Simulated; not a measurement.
# ScSbTe4: one candidate of a structure search, part 2 of 3

Where does this trial cell of ScSbTe4 go when cell and atoms are let free?

DFT PBE, scalar-relativistic, plane waves, PAW. The steps go on from the part before.

### Step 5. Final relaxation

The end of the coarse run is made exact in the group found at a tolerance of 0.06 Å and reduced to its primitive cell.

input.yaml reads:

```yaml
crystal:
  lattice:
    - [0.0, 4.4666826769, 4.4666826769]
    - [4.4666826769, 0.0, 4.4666826769]
    - [4.4666826769, 4.4666826769, 0.0]
  atoms:
    - { symbol: Sc, position: [0.0, 0.0, 0.0] }
    - { symbol: Sb, position: [0.25, 0.25, 0.25] }
    - { symbol: Te, position: [0.6256708182, 0.6256708182, 0.1229875455] }
    - { symbol: Te, position: [0.6256708182, 0.1229875455, 0.6256708182] }
    - { symbol: Te, position: [0.1229875455, 0.6256708182, 0.6256708182] }
    - { symbol: Te, position: [0.6256708182, 0.6256708182, 0.6256708182] }
basis:
  ecutwfc: 420
kpoints:
  mp_grid: { grid: [8, 8, 8] }
hamiltonian:
  xc: pbe
scf:
  occupations: { method: gaussian, width: 0.1 }
output:
  forces: true
  stress: true
  eigenvalues: true
  write_density: true
  write_potential: true
  elf: true
  volumetric_format: npy
relax:
  adjacent_minimum: "off"
  f_tol: 0.01
  max_steps: 80
  cell: { stress_tol: 0.05 }
```

Run with:

```console
> dft run input.yaml --threads 1 --pin off --max-ram 2560MiB --backend cpu --events-out ev --progress --plain --runs-dir out
```

The log of the run:

```text
Warning: RAYON_NUM_THREADS=1 ignored (pool sized by the plan → 1); use --threads N
Engine: dft, x86_64-unknown-linux-gnu
Pseudopotentials: kind: paw
Pseudopotential: Sc, paw, valence charge 11, recommended cutoff 420 eV (normal), Sc.paw
Pseudopotential: Sb, paw, valence charge 15, recommended cutoff 420 eV (normal), Sb.paw
Pseudopotential: Te, paw, valence charge 16, recommended cutoff 420 eV (normal), Te.paw
Functional definition: PBE
  parameter kappa = 0.804
  parameter beta = 0.06672455060314922
  exchange = pbe_x(kappa = kappa, mu = beta*pi^2/3)
  correlation = pbe_c(beta = beta)
Crystal: 6 atoms, lattice volume = 178.232 Å³
Basis set: ecut = 420 eV, 3479 PW (Γ), exchange–correlation on 90×90×90 points (8 copies of the dense FFT grid, shifted against one another)
Bands: 54, of which v1, the nominal top of the filled ones, is band 45 counted from 1 (44 counted from 0)
Symmetry: 24 space group operations
Space group: F-43m (ITA 216), of the structure as read, at distance tolerance 5.6e-5 Å
k-points: 29 of 512 (time reversal used)
Non-local potential: Sc, projectors of the file, l = 0: 3, l = 1: 2, l = 2: 3, l = 3: 1
Non-local potential: Sb, projectors of the file, l = 0: 2, l = 1: 2, l = 2: 2, l = 3: 2
Non-local potential: Te, projectors of the file, l = 0: 2, l = 1: 2, l = 2: 2, l = 3: 2
PAW form: soft (Blöchl's): semilocal exchange-correlation on the pseudo side does not see the compensation charge
PAW one-centre angular grid: Sc, 590 points (default); XC on 64 Gauss nodes
PAW one-centre angular grid: Sb, 590 points (default); XC on 64 Gauss nodes
PAW one-centre angular grid: Te, 590 points (default); XC on 64 Gauss nodes
Initial density: superposition of atomic densities (neutral atoms: chi_scale 0, normalization atom), corrected by the library's trained network
Initial wavefunctions: pseudopotential atomic-orbital guess
Functional: x = pbe(κ = 0.804, μ = 0.2195149727645171), c = pbe(β = 0.06672455060314922)
SCF iter   1: F=—  HF=-36538.024092 eV  |F-HF|=—  |Δ(HF+E_count)|=         —  Δρ=2.71e-3  dr2=4.39e-2  ethr=1.77e-3  ⟨swp⟩=6.8  Hψ=6242  notcnv=0
preconditioner: auto → Kerker (q_TF=auto, 2.435 Å⁻¹)  [metal: Δε(μ)=0.021 eV  Ē_g=6.456 eV  σ=0.100 eV  W_gap=0.12  n_scr=50 (ndim 8)  ℏωp=15.7 eV  f_vac=0.000  D(μ)=6.76/eV (n_scr^D=58)]
SCF iter   2: F=—  HF=-36538.020232 eV  |F-HF|=—  |Δ(HF+E_count)|=   3.86e-3  Δρ=1.65e-3  dr2=1.83e-2  ethr=4.88e-5  ⟨swp⟩=1.9  Hψ=1893  notcnv=0
SCF iter   3: F=—  HF=-36538.017827 eV  |F-HF|=—  |Δ(HF+E_count)|=   2.40e-3  Δρ=3.28e-4  dr2=2.51e-4  ethr=2.03e-5  ⟨swp⟩=2.0  Hψ=1834  notcnv=0
SCF iter   4: F=—  HF=-36538.017786 eV  |F-HF|=—  |Δ(HF+E_count)|=   4.09e-5  Δρ=1.53e-4  dr2=4.30e-5  ethr=2.79e-7  ⟨swp⟩=3.0  Hψ=2975  notcnv=0
SCF iter   5: F=—  HF=-36538.017822 eV  |F-HF|=—  |Δ(HF+E_count)|=   3.56e-5  Δρ=4.19e-5  dr2=4.62e-6  ethr=4.78e-8  ⟨swp⟩=2.0  Hψ=1866  notcnv=0
SCF iter   6: F=—  HF=-36538.017822 eV  |F-HF|=—  |Δ(HF+E_count)|=   3.85e-7  Δρ=1.28e-5  dr2=7.20e-7  ethr=5.13e-9  ⟨swp⟩=2.0  Hψ=2219  notcnv=0
SCF iter   7: F=—  HF=-36538.017822 eV  |F-HF|=—  |Δ(HF+E_count)|=   6.35e-8  Δρ=5.42e-6  dr2=1.40e-7  ethr=8.00e-10  ⟨swp⟩=2.0  Hψ=1913  notcnv=0
SCF iter   8: F=-36538.017822 eV  HF=-36538.017822 eV  |F-HF|=1.24e-8  |Δ(HF+E_count)|=   2.68e-8  Δρ=1.60e-6  dr2=1.49e-8  ethr=1.11e-10  ⟨swp⟩=14.4  Hψ=10838  notcnv=0
SCF 1 converged in 8 iterations: F = -36538.017822 eV  dr2 = 1.49e-8
relax step   1: F+E_penalty+E_count = -36538.01782228 eV  Δ(F+E_penalty+E_count) = +0.000e0 eV  max|allowed force component| = 5.991e-2 eV/Å  Δτ_max = 0.0000 Å  P = -0.536 GPa  Ω = 178.232 Å³  (8 SCF iters, dr2 threshold 1.00e-7 eV, accepted)
Crystal: 6 atoms, lattice volume = 175.751 Å³
Initial density: handed on by an earlier stage of this run
Initial wavefunctions: those handed on with the density
iter 1 solved again at ethr=1.89e-5 eV; its pass at ethr=3.10e-3 eV (dr2=1.70e-2 eV) is discarded
SCF iter   1: F=—  HF=-36538.023118 eV  |F-HF|=—  |Δ(HF+E_count)|=         —  Δρ=1.68e-3  dr2=1.68e-2  ethr=1.89e-5  ⟨swp⟩=1.1  Hψ=6990  notcnv=0
preconditioner: auto → Kerker (q_TF=auto, 2.440 Å⁻¹)  [metal: Δε(μ)=0.011 eV  Ē_g=6.504 eV  σ=0.100 eV  W_gap=0.06  n_scr=50 (ndim 8)  ℏωp=15.8 eV  f_vac=0.000  D(μ)=7.03/eV (n_scr^D=58)]
SCF iter   2: F=—  HF=-36538.022152 eV  |F-HF|=—  |Δ(HF+E_count)|=   9.67e-4  Δρ=9.19e-4  dr2=5.47e-3  ethr=1.86e-5  ⟨swp⟩=1.0  Hψ=1566  notcnv=0
SCF iter   3: F=—  HF=-36538.021658 eV  |F-HF|=—  |Δ(HF+E_count)|=   4.93e-4  Δρ=8.65e-5  dr2=3.63e-5  ethr=6.08e-6  ⟨swp⟩=1.1  Hψ=1570  notcnv=0
SCF iter   4: F=—  HF=-36538.021686 eV  |F-HF|=—  |Δ(HF+E_count)|=   2.75e-5  Δρ=2.53e-5  dr2=1.15e-6  ethr=4.03e-8  ⟨swp⟩=2.1  Hψ=2018  notcnv=0
iter 5 did not close the SCF: its close was put off for the readings that it lacked (scf_convergence_deferred on its scf_iter line)
SCF iter   5: F=-36538.021686 eV  HF=-36538.021686 eV  |F-HF|=1.47e-8  |Δ(HF+E_count)|=   7.92e-8  Δρ=8.21e-6  dr2=1.32e-7  ethr=1.28e-9  ⟨swp⟩=3.0  Hψ=2969  notcnv=0
SCF iter   6: F=-36538.021686 eV  HF=-36538.021686 eV  |F-HF|=2.07e-9  |Δ(HF+E_count)|=   3.29e-8  Δρ=2.47e-6  dr2=1.63e-8  ethr=1.47e-10  ⟨swp⟩=8.1  Hψ=10692  notcnv=0
SCF 2 converged in 6 iterations: F = -36538.021686 eV  dr2 = 1.63e-8
relax step   2: F+E_penalty+E_count = -36538.02168565 eV  Δ(F+E_penalty+E_count) = -3.863e-3 eV  max|allowed force component| = 5.642e-2 eV/Å  Δτ_max = 0.0136 Å  P = +0.145 GPa  Ω = 175.751 Å³  energy of the carried Pulay correction = +4.504e-4 eV  (6 SCF iters, dr2 threshold 6.00e-7 eV, accepted)
Crystal: 6 atoms, lattice volume = 176.269 Å³
iter 1 solved again at ethr=7.39e-7 eV; its pass at ethr=3.10e-3 eV (dr2=6.65e-4 eV) is discarded
SCF iter   1: F=—  HF=-36538.023066 eV  |F-HF|=—  |Δ(HF+E_count)|=         —  Δρ=3.53e-4  dr2=6.51e-4  ethr=7.39e-7  ⟨swp⟩=2.4  Hψ=6918  notcnv=0
preconditioner: auto → Kerker (q_TF=auto, 2.439 Å⁻¹)  [metal: Δε(μ)=0.022 eV  Ē_g=6.516 eV  σ=0.100 eV  W_gap=0.12  n_scr=50 (ndim 8)  ℏωp=15.8 eV  f_vac=0.000  D(μ)=6.83/eV (n_scr^D=58)]
SCF iter   2: F=—  HF=-36538.023028 eV  |F-HF|=—  |Δ(HF+E_count)|=   3.86e-5  Δρ=1.96e-4  dr2=2.14e-4  ethr=7.23e-7  ⟨swp⟩=1.0  Hψ=1566  notcnv=0
SCF iter   3: F=—  HF=-36538.023009 eV  |F-HF|=—  |Δ(HF+E_count)|=   1.85e-5  Δρ=2.30e-5  dr2=1.57e-6  ethr=2.38e-7  ⟨swp⟩=1.2  Hψ=1571  notcnv=0
SCF iter   4: F=—  HF=-36538.023052 eV  |F-HF|=—  |Δ(HF+E_count)|=   4.24e-5  Δρ=6.41e-6  dr2=8.60e-8  ethr=1.74e-9  ⟨swp⟩=2.9  Hψ=2187  notcnv=0
iter 5 did not close the SCF: its close was put off for the readings that it lacked (scf_convergence_deferred on its scf_iter line)
SCF iter   5: F=-36538.023052 eV  HF=-36538.023052 eV  |F-HF|=1.31e-9  |Δ(HF+E_count)|=   6.78e-9  Δρ=2.27e-6  dr2=1.10e-8  ethr=9.56e-11  ⟨swp⟩=2.0  Hψ=2862  notcnv=0
SCF iter   6: F=-36538.023052 eV  HF=-36538.023052 eV  |F-HF|=3.42e-10  |Δ(HF+E_count)|=   2.82e-9  Δρ=5.30e-7  dr2=9.08e-10  ethr=1.22e-11  ⟨swp⟩=6.8  Hψ=9182  notcnv=0
SCF 3 converged in 6 iterations: F = -36538.023052 eV  dr2 = 9.08e-10
relax step   3: F+E_penalty+E_count = -36538.02305153 eV  Δ(F+E_penalty+E_count) = -1.366e-3 eV  max|allowed force component| = 1.788e-3 eV/Å  Δτ_max = 0.0066 Å  P = -0.005 GPa  Ω = 176.269 Å³  energy of the carried Pulay correction = +3.557e-4 eV  (6 SCF iters, dr2 threshold 1.99e-7 eV, accepted)
Initial wavefunctions: pseudopotential atomic-orbital guess (no wavefunctions were taken with the density)
iter 1 solved again at ethr=4.81e-7 eV; its pass at ethr=3.10e-3 eV (dr2=4.33e-4 eV) is discarded
SCF iter   1: F=—  HF=-36538.022650 eV  |F-HF|=—  |Δ(HF+E_count)|=         —  Δρ=1.17e-5  dr2=3.62e-8  ethr=4.81e-7  ⟨swp⟩=3.7  Hψ=9974  notcnv=0
eigensolver tolerance schedule: the retry pair's looser diagonalisation over-reported the residual by 11963.89 of it (diagonalisation noise at an unbounded share of the residual, at the tolerance the schedule requests for it); recorded, not acted on — ethr = c·dr2/N_el stays at c = 1.0e-1
preconditioner: auto → Kerker (q_TF=auto, 2.439 Å⁻¹)  [metal: Δε(μ)=0.019 eV  Ē_g=6.512 eV  σ=0.100 eV  W_gap=0.11  n_scr=50 (ndim 8)  ℏωp=15.8 eV  f_vac=0.000  D(μ)=6.87/eV (n_scr^D=58)]
SCF iter   2: F=—  HF=-36538.022690 eV  |F-HF|=—  |Δ(HF+E_count)|=   4.05e-5  Δρ=5.91e-6  dr2=9.32e-9  ethr=4.02e-11  ⟨swp⟩=4.0  Hψ=3511  notcnv=0
SCF iter   3: F=—  HF=-36538.022690 eV  |F-HF|=—  |Δ(HF+E_count)|=   1.79e-8  Δρ=1.19e-6  dr2=1.47e-9  ethr=1.04e-11  ⟨swp⟩=2.0  Hψ=2842  notcnv=0
SCF iter   4: F=—  HF=-36538.022690 eV  |F-HF|=—  |Δ(HF+E_count)|=  2.91e-11  Δρ=4.66e-7  dr2=2.21e-10  ethr=1.63e-12  ⟨swp⟩=2.0  Hψ=2167  notcnv=0
iter 5 did not close the SCF: its close was put off for the readings that it lacked (scf_convergence_deferred on its scf_iter line)
SCF iter   5: F=-36538.022690 eV  HF=-36538.022690 eV  |F-HF|=0.00e0  |Δ(HF+E_count)|=  1.46e-11  Δρ=5.45e-8  dr2=7.26e-12  ethr=1.00e-12  ⟨swp⟩=1.0  Hψ=1566  notcnv=0
SCF iter   6: F=-36538.022690 eV  HF=-36538.022690 eV  |F-HF|=7.28e-12  |Δ(HF+E_count)|=  1.46e-11  Δρ=1.69e-8  dr2=7.79e-13  ethr=1.00e-12  ⟨swp⟩=6.0  Hψ=7153  notcnv=0
SCF 4 converged in 6 iterations: F = -36538.022690 eV  dr2 = 7.79e-13
relax step   4: F+E_penalty+E_count = -36538.02269031 eV  Δ(F+E_penalty+E_count) = +3.612e-4 eV  max|allowed force component| = 1.787e-3 eV/Å  Δτ_max = 0.0000 Å  P = -0.005 GPa  Ω = 176.269 Å³  stress off target by 4.91e-3 GPa  SCF on the basis re-selected at this cell (its energy is not comparable with the rows above)  (6 SCF iters)
basis re-selected at this cell: Δ(F+E_penalty+E_count) = +3.612e-4 eV, ΔP = +0.000 GPa vs the last step (what re-selecting the basis moved, of the pressure what is left beyond the Pulay correction that the steps carried, after the strain that the cell walked since its last selection, with what the two solves' SCF thresholds leave and, on support functions, any second-order correction that the steps lacked; it is no measure of the basis error at this ecutwfc). This SCF's stress stands 4.91e-3 GPa from its target on what of the cell is left free (relax.cell.stress_tol is 5.00e-2 GPa) and its largest allowed force component is 1.79e-3 eV/Å (relax.f_tol is 1.00e-2 eV/Å): within both
SCF converged after 6 iterations
Free energy (F): -36538.022690 eV
Harris-Foulkes:  -36538.022690 eV  (|F-HF|=7.28e-12)
Internal energy: -36537.988322 eV  (E = F + TS)
E sigma→0 (E₀):  -36538.005506 eV
Entropy (-TS):   -0.034368 eV (-5.728 meV/atom)
Fermi energy:    10.562903 eV
--- Per-component energies (eV) ---
  E_band       = -1298.428941
  E_kinetic    = 1185.929242
  E_local      = -7123.850006  (includes V_loc(G=0)·N_el)
  E_nonlocal   = -797.636943
  E_hartree    = 4101.269019
  E_xc         = -738.991892
  E_vxc        = -640.531249  (∫ρ·V_xc dr)
  E_paw        = -24176.914014  (= ΣΔE_a)
  E_vpaw       = -2124.877375  (= ΣTr[D̂ρ^β])
  E_aug_tail   = -0.000666  (compensation charges beyond the density's cutoff)
  E_ewald      = -8987.793061
  E_smearing   = -0.034368  (= −TS)
  E_closure    = -0.000000  (closes the sum)
  Σ components = -36538.022690   (vs F -36538.022690, Δ=0.00e0)
--- Forces (eV/Å), atoms counted from 1 ---
  atom   1  Sc     0.00000000     0.00000000     0.00000000
  atom   2  Sb     0.00000000     0.00000000    -0.00000000
  atom   3  Te     0.00178734     0.00178734    -0.00178734
  atom   4  Te     0.00178734    -0.00178734     0.00178734
  atom   5  Te    -0.00178734     0.00178734     0.00178734
  atom   6  Te    -0.00178734    -0.00178734    -0.00178734
  max |Σ_I F_I| component: 2.75e-16 eV/Å
--- Stress (GPa, compression-positive) ---
       -0.004910       0.000000       0.000000
        0.000000      -0.004910       0.000000
        0.000000      -0.000000      -0.004910
  P = ⅓ Tr σ = -0.0049 GPa (-0.049 kbar)
--- Band table (eV; the first three rows and the last of 29) ---
  k-point 0: bands = ["-40.6763", "-27.1074", "-27.0747", "-27.0747", "-27.0747", "-27.0650", "-27.0650", "-27.0240", "-27.0240", "-27.0240", "-26.9954", "-26.9954", "-26.9954", "-26.9711", "-26.9711", "-26.9711", "-26.9612", "-26.9612", "-26.9485", "-26.9485", "-26.9485", "-19.2536", "-19.2536", "-19.2536", "-18.4042", "-18.4042", "-18.4042", "-18.4042", "-18.4042", "-3.6434", "-0.0056", "-0.0056", "-0.0056", "2.0486", "3.1532", "5.1601", "5.1601", "5.1601", "6.6212", "6.6212", "9.3136", "9.3136", "9.3136", "10.7919", "11.4629", "11.4629", "11.4629", "11.6636", "11.6636", "11.8385", "11.8385", "11.8385", "12.7034", "12.7034"]
  k-point 1: bands = ["-40.6763", "-27.1056", "-27.0740", "-27.0734", "-27.0734", "-27.0635", "-27.0635", "-27.0265", "-27.0242", "-27.0242", "-26.9973", "-26.9973", "-26.9954", "-26.9711", "-26.9706", "-26.9706", "-26.9613", "-26.9613", "-26.9496", "-26.9496", "-26.9485", "-19.2536", "-19.2536", "-19.2536", "-18.4042", "-18.4042", "-18.4042", "-18.4042", "-18.4042", "-3.5799", "-0.2816", "-0.0232", "-0.0232", "2.0258", "3.3999", "5.2506", "5.2506", "5.3816", "6.6103", "6.6103", "9.0971", "9.4573", "9.4573", "11.1255", "11.1678", "11.1678", "11.5846", "11.5846", "11.6106", "11.8280", "11.8280", "11.8516", "12.0983", "12.7019"]
  k-point 2: bands = ["-40.6763", "-27.1011", "-27.0713", "-27.0712", "-27.0712", "-27.0578", "-27.0578", "-27.0336", "-27.0250", "-27.0250", "-27.0026", "-27.0026", "-26.9954", "-26.9712", "-26.9692", "-26.9692", "-26.9617", "-26.9617", "-26.9524", "-26.9524", "-26.9485", "-19.2536", "-19.2536", "-19.2536", "-18.4043", "-18.4042", "-18.4042", "-18.4042", "-18.4042", "-3.3995", "-0.8572", "-0.0643", "-0.0643", "1.9415", "3.9098", "5.4385", "5.4385", "5.9800", "6.7024", "6.7024", "8.9475", "9.6013", "9.6013", "10.5849", "10.5849", "10.7206", "11.3398", "11.4820", "11.4820", "11.7237", "11.7237", "11.8839", "12.5204", "12.9093"]
  k-point 28: bands = ["-40.6763", "-27.0786", "-27.0777", "-27.0617", "-27.0613", "-27.0448", "-27.0438", "-27.0399", "-27.0394", "-27.0208", "-27.0200", "-27.0095", "-27.0095", "-26.9685", "-26.9683", "-26.9638", "-26.9635", "-26.9604", "-26.9601", "-26.9549", "-26.9549", "-19.2537", "-19.2536", "-19.2536", "-18.4043", "-18.4043", "-18.4042", "-18.4041", "-18.4041", "-2.3719", "-2.3235", "-0.3794", "-0.2882", "1.8185", "5.4757", "5.6249", "5.8283", "7.3998", "7.6365", "7.8875", "7.9842", "8.0452", "9.5824", "10.1009", "10.3080", "10.7597", "10.9812", "11.0143", "11.3596", "11.4643", "11.4710", "11.7661", "11.7690", "12.0738"]
--- Relaxed structure (3 steps of the walk, 3 accepted, 1 SCFs on fresh bases) ---
  F+E_penalty+E_count = -36538.02269031 eV   max|allowed force component| = 1.787e-3 eV/Å   (the final SCF, on the basis selected at the relaxed cell)
  cell:  # Å, volume = 176.2685 Å³
    - [-5.757770397172017e-33, 4.450220978509274, 4.450220978509274]
    - [4.450220978509274, -9.528345701514751e-33, 4.450220978509274]
    - [4.450220978509274, 4.450220978509274, -7.744965490001295e-33]
  atoms:
    - { symbol: Sc, position: [-2.3463992763343243e-19, -4.0455159936798453e-20, 1.5372960775983519e-19] }
    - { symbol: Sb, position: [0.24999999999999992, 0.24999999999999992, 0.24999999999999992] }
    - { symbol: Te, position: [0.6252196710920506, 0.6252196710920506, 0.12434098672384797] }
    - { symbol: Te, position: [0.6252196710920506, 0.12434098672384797, 0.6252196710920506] }
    - { symbol: Te, position: [0.12434098672384797, 0.6252196710920506, 0.6252196710920506] }
    - { symbol: Te, position: [0.6252196710920506, 0.6252196710920506, 0.6252196710920506] }
```

Wall time 3.4 min (1 thread of Intel Xeon at 2.50GHz (Skylake/Cascade Lake), shared host); peak memory 0.59 GiB.

Relaxation path:

```
step  energy from step 1 (eV/cell)  largest force component (eV/Å)  pressure (GPa)  volume (Å³)
   1                        0.0000                          0.0599           -0.54       178.23
   2                       -0.0039                          0.0564            0.15       175.75
   3                       -0.0052                          0.0018           -0.01       176.27
   4                       -0.0049                          0.0018            0.00       176.27
```

Step 1 is the start. Step 4 repeats the geometry before it on a plane-wave basis chosen anew for that cell, so its energy need not be comparable with the rows above.

Lengths and angles in the start's conventional setting:

|  | before | after | change |
| --- | --- | --- | --- |
| a (Å) | 8.933 | 8.900 | -0.4 % |
| b (Å) | 8.933 | 8.900 | -0.4 % |
| c (Å) | 8.933 | 8.900 | -0.4 % |
| volume (Å³/atom) | 29.71 | 29.38 | -1.1 % |
| shortest distance (Å) | 3.141 | 3.141 | 0.0 % |
| space group (0.01 Å) | F-43m | F-43m | same |

Forces and stress were held to the start's 24 operations: a distortion of lower symmetry was not tested.

The maps below are laid out on this run's own conventional cell (a, b, c = 8.900, 8.900, 8.900 Å).

Density in a lattice plane of the grid's cell (edges 8.90 and 8.90 Å, at 0.125 of the third edge), which holds Te.

Values in e/Å³, 12 rows by 12 columns:
```
0.09 0.07 0.07 0.08 0.09 0.10 0.36 5.59 5.61 0.38 0.09 0.07
0.06 0.07 0.14 0.20 0.13 0.09 0.35 5.61 5.61 0.38 0.11 0.09
0.13 0.08 0.20 0.37 0.20 0.08 0.13 0.38 0.38 0.24 0.38 0.38
0.35 0.09 0.13 0.20 0.14 0.07 0.06 0.09 0.11 0.38 5.61 5.61
0.36 0.10 0.09 0.08 0.07 0.07 0.09 0.07 0.09 0.38 5.61 5.59
0.23 0.36 0.35 0.13 0.06 0.09 0.19 0.09 0.06 0.13 0.35 0.36
0.36 5.59 5.61 0.38 0.09 0.07 0.09 0.07 0.07 0.08 0.09 0.10
0.35 5.61 5.61 0.38 0.11 0.09 0.06 0.07 0.14 0.20 0.13 0.09
0.13 0.38 0.38 0.24 0.38 0.38 0.13 0.08 0.20 0.37 0.20 0.08
0.06 0.09 0.11 0.38 5.61 5.61 0.35 0.09 0.13 0.20 0.14 0.07
0.09 0.07 0.09 0.38 5.61 5.59 0.36 0.10 0.09 0.08 0.07 0.07
0.19 0.09 0.06 0.13 0.35 0.36 0.23 0.36 0.35 0.13 0.06 0.09
```
Columns run along the first of these edges and rows up along the second, over one cell in 12 and 12 even steps from the bottom left corner. Atoms in the plane (fractional): Te at (0.37, 0.13), Te at (0.87, 0.63), Te at (0.13, 0.37), Te at (0.63, 0.87).

ELF in the same plane.

Ten even steps from '0' (0.01) to '9' (0.61):
```
111232234444786568963100
113565421115871016973211
225899764215871016863222
324798776424986567744665
633687678633699987578999
942467789742356644776568
851246799852222236861017
851112456531111237961017
744443223211100136986568
578899632101110123699887
786568963100111232234444
871016973211113565421115
871016863222225899764215
986567744665324798776424
699987578999633687678633
356644776568942467789742
222236861017851246799852
111237961017851112456531
100136986568744443223211
110123699887578899632101
```
Columns run along the first of these edges and rows up along the second, over one cell in 24 and 20 even steps from the bottom left corner. Atoms in the plane (fractional): Te at (0.37, 0.13), Te at (0.87, 0.63), Te at (0.13, 0.37), Te at (0.63, 0.87).

Both are smooth fields of the valence electrons: close to the nuclei they are not physical.

Maxima of ELF outside the ion cores: 0.65 beside Te, off the lines to its neighbours, 1.4 Å from Te; 0.63 beside Sb, off the lines to its neighbours, 1.5 Å from Sb.

(Continued in part 3 of 3.)
